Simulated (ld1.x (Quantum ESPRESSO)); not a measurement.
**An RRKJ potential for Mo, from input to tests**

Task: generate the file, and judge it by its errors in other configurations, its logarithmic derivatives, its ghosts and its cutoff.

Program: ld1.x (Quantum ESPRESSO) 7.5. Reference atom: LDA (PZ), scalar-relativistic, spherical and spin-unpolarised. All values are calculated.

1 further run of the same task is left out (it didn't finish).

## (1) Starting point

The settings as typed:

- element: molybdenum (Mo, Z = 42)
- type: norm-conserving RRKJ (Kleinman–Bylander form)
- frozen core: [Ar] 3d10
- valence charge: 14
- reference configuration: 4s2 4p6 4d5 5s1 5p0
- partial waves: 4s (bound): rc 2.12 bohr; 4p (bound): rc 1.90 bohr; 4d (bound): rc 1.80 bohr
- occupied shells without a wave: 5s
- local potential: all-electron potential smoothed inside 1.40 bohr (lloc = -1)
- core correction: a·sin(br)/r model core, default radius (core density twice the valence density)

The outer shells as boxes (Hund's rule for the drawing; the calculation is spin-unpolarised):

```
[Ar] core
3d [↑↓][↑↓][↑↓][↑↓][↑↓]
4s [↑↓]
4p [↑↓][↑↓][↑↓]
4d [↑ ][↑ ][↑ ][↑ ][↑ ]
5s [↑ ]
5p [  ][  ][  ]
```

## (2) Generation

The input, Mo.in:

```
 &input
   title='Mo', zed=42., rel=1, dft='PZ', iswitch=3,
   config='[Kr] 4d5 5s1 5p0',
   nld=3, rlderiv=2.30, eminld=-7.0, emaxld=5.0, deld=0.02
 /
 &inputp
   pseudotype=2, tm=.false., rho0=0.001, lloc=-1, rcloc=1.40,
   nlcc=.true.,
   file_pseudopw='Mo.UPF', file_wfcaegen='ae.wfc', file_wfcncgen='nc.wfc', file_beta='beta', file_chi='chi'
 /
3
4S  1  0   2.00   0.00  2.12  2.12  0.0
4P  2  1   6.00   0.00  1.90  1.90  0.0
4D  3  2   5.00   0.00  1.80  1.80  0.0
 &test
   configts(1)='4s2 4p6 4d5 5s1 5p0'
 /
```

Command:

```console
$ ld1.x < Mo.in > Mo.out
```

Output in Mo.out (without the banner and most projector matrices):

```text
     Program LD1 v.7.5
     --------------------------- All-electron run ----------------------------

     Mo
     scalar relativistic calculation

     atomic number is 42.00
     dft =PZ   lsd =0 sic =0 latt =0  beta=0.20 tr2=1.0E-14
     Exchange-correlation= PZ
                           (   1   1   0   0   0   0   0)
     mesh =1229 r(mesh) = 100.71859 a.u. xmin = -7.00 dx = 0.01250
     1 Ry =  13.60569312 eV, c = 137.03599908

     n l     nl                  e(Ry)          e(Ha)          e(eV)
     1 0     1S 1( 2.00)     -1454.9210      -727.4605    -19795.2089
     2 0     2S 1( 2.00)      -205.5373      -102.7687     -2796.4780
     2 1     2P 1( 6.00)      -183.8859       -91.9429     -2501.8949
     3 0     3S 1( 2.00)       -34.9437       -17.4719      -475.4333
     3 1     3P 1( 6.00)       -27.8490       -13.9245      -378.9046
     4 0     4S 1( 2.00)        -4.7350        -2.3675       -64.4234
     4 1     4P 1( 6.00)        -2.8362        -1.4181       -38.5886
     3 2     3D 1(10.00)       -16.2667        -8.1333      -221.3197
     4 2     4D 1( 5.00)        -0.2893        -0.1446        -3.9355
     5 0     5S 1( 1.00)        -0.3182        -0.1591        -4.3294
     5 1     5P 1( 0.00)        -0.0856        -0.0428        -1.1646

     final scf error:  1.6E-15 reached in  25 iterations

     Etot =   -8088.835692 Ry,   -4044.417846 Ha, -110054.216145 eV

     Ekin =    8337.855081 Ry,    4168.927541 Ha,  113442.297540 eV
     Encl =  -19502.610958 Ry,   -9751.305479 Ha, -265346.539798 eV
     Eh   =    3314.330119 Ry,    1657.165059 Ha,   45093.758502 eV
     Exc  =    -238.409933 Ry,    -119.204967 Ha,   -3243.732389 eV

     normalization and overlap integrals

     s(1S/1S) =  1.000000  <r> =   0.0352  <r2> =    0.0017  r(max) =   0.0229
     s(2S/2S) =  1.000000  <r> =   0.1539  <r2> =    0.0279  r(max) =   0.1303
     s(2P/2P) =  1.000000  <r> =   0.1340  <r2> =    0.0219  r(max) =   0.1041
     s(3S/3S) =  1.000000  <r> =   0.4297  <r2> =    0.2116  r(max) =   0.3819
     s(3P/3P) =  1.000000  <r> =   0.4312  <r2> =    0.2165  r(max) =   0.3771
     s(4S/4S) =  1.000000  <r> =   1.1060  <r2> =    1.3889  r(max) =   0.9874
     s(4P/4P) =  1.000000  <r> =   1.2369  <r2> =    1.7592  r(max) =   1.0643
     s(3D/3D) =  1.000000  <r> =   0.4156  <r2> =    0.2078  r(max) =   0.3206
     s(4D/4D) =  1.000000  <r> =   2.0033  <r2> =    5.0833  r(max) =   1.3838
     s(5S/5S) =  1.000000  <r> =   3.5465  <r2> =   14.4733  r(max) =   2.9295
     s(5P/5P) =  1.000000  <r> =   5.1486  <r2> =   31.2714  r(max) =   4.0545

     ------------------------ End of All-electron run ------------------------

     --------------------- Generating NC pseudopotential ---------------------

      Generating local potential from pseudized AE potential:
      Matching radius rcloc =   1.4000

      Local pseudo, rcloc= 1.401 Estimated cut-off energy=    12.73 Ry

      Computing core charge for nlcc:

       r > 0.72 : true rho core
       r < 0.72 : rho core = a sin(br)/r    a=  27.24  b=   3.74

      Integrated core pseudo-charge :   7.68

      Wfc   4S  rcut= 2.143  Estimated cut-off energy=       12.48 Ry
      Using 4 Bessel functions for this wfc, rho(0) = 0.001
      This function has    0 nodes for 0 < r <    2.143

      Wfc   4P  rcut= 1.891  Estimated cut-off energy=       51.25 Ry
      This function has    0 nodes for 0 < r <    1.891

      Wfc   4D  rcut= 1.799  Estimated cut-off energy=       71.68 Ry
      This function has    0 nodes for 0 < r <    1.799

     ------------------- End of pseudopotential generation -------------------

     [... the all-electron block is printed once more ...]


     Computing logarithmic derivative in   2.29584
     Computing logarithmic derivative in   2.29584
     Computing the partial wave expansion
     R is outside the sphere for l=    0 j= 0.00
     R is outside the sphere for l=    1 j= 0.00
     R is outside the sphere for l=    2 j= 0.00

     ---------------------- Testing the pseudopotential ----------------------

     Mo
     scalar relativistic calculation

     atomic number is 42.00   valence charge is 14.00
     dft =PZ   lsd =0 sic =0 latt =0  beta=0.20 tr2=1.0E-14
     mesh =1229 r(mesh) = 100.71859 xmin = -7.00 dx = 0.01250

     n l     nl             e AE (Ry)        e PS (Ry)    De AE-PS (Ry)
     1 0     4S   1( 2.00)       -4.73503       -4.73503       -0.00000
     2 1     4P   1( 6.00)       -2.83621       -2.83621       -0.00000
     3 2     4D   1( 5.00)       -0.28925       -0.28925        0.00000
     2 0     5S   1( 1.00)       -0.31821       -0.29362       -0.02459  !
     3 1     5P   1( 0.00)       -0.08560       -0.08772        0.00212

     eps = 6.0E-16  iter = 12

     Etot =   -8088.835692 Ry,   -4044.417846 Ha, -110054.216145 eV
     Etotps =  -151.679499 Ry,     -75.839750 Ha,   -2063.704722 eV

     Ekin =      45.086318 Ry,      22.543159 Ha,     613.430600 eV
     Encl =    -288.004913 Ry,    -144.002457 Ha,   -3918.506466 eV
     Ehrt =     111.453493 Ry,      55.726746 Ha,    1516.402021 eV
     Ecxc =     -33.533175 Ry,     -16.766587 Ha,    -456.242083 eV
     (Ecc =     -15.763026 Ry,      -7.881513 Ha,    -214.466899 eV)
     Epseu=      13.318778 Ry,       6.659389 Ha,     181.211205 eV

     ---------------------- End of pseudopotential test ----------------------
```

Run time: 10 s. Hardware: 1 thread, shared host. (Generation and the later configuration tests together.)

All-electron and pseudo partial waves u(r) = r·R(r), from the program's wave files:

```csv
r (bohr),4p AE,4p PS
0.106,0.2888,0.0253
0.212,-0.2930,0.0983
0.318,-0.5371,0.2107
0.424,-0.3471,0.3501
0.530,0.0233,0.5013
0.636,0.3949,0.6491
0.742,0.6877,0.7794
0.848,0.8818,0.8814
0.954,0.9858,0.9481
1.060,1.0188,0.9773
1.166,1.0008,0.9708
1.272,0.9494,0.9337
1.378,0.8785,0.8735
1.484,0.7979,0.7983
1.590,0.7146,0.7163
1.696,0.6332,0.6340
1.802,0.5562,0.5563
1.908,0.4853,0.4853
2.014,0.4210,0.4210
2.120,0.3637,0.3637
2.226,0.3130,0.3130
2.332,0.2685,0.2685
2.438,0.2298,0.2298
2.544,0.1962,0.1962
2.650,0.1672,0.1672
2.756,0.1423,0.1423
```

(Continued in part 2 of 2.)
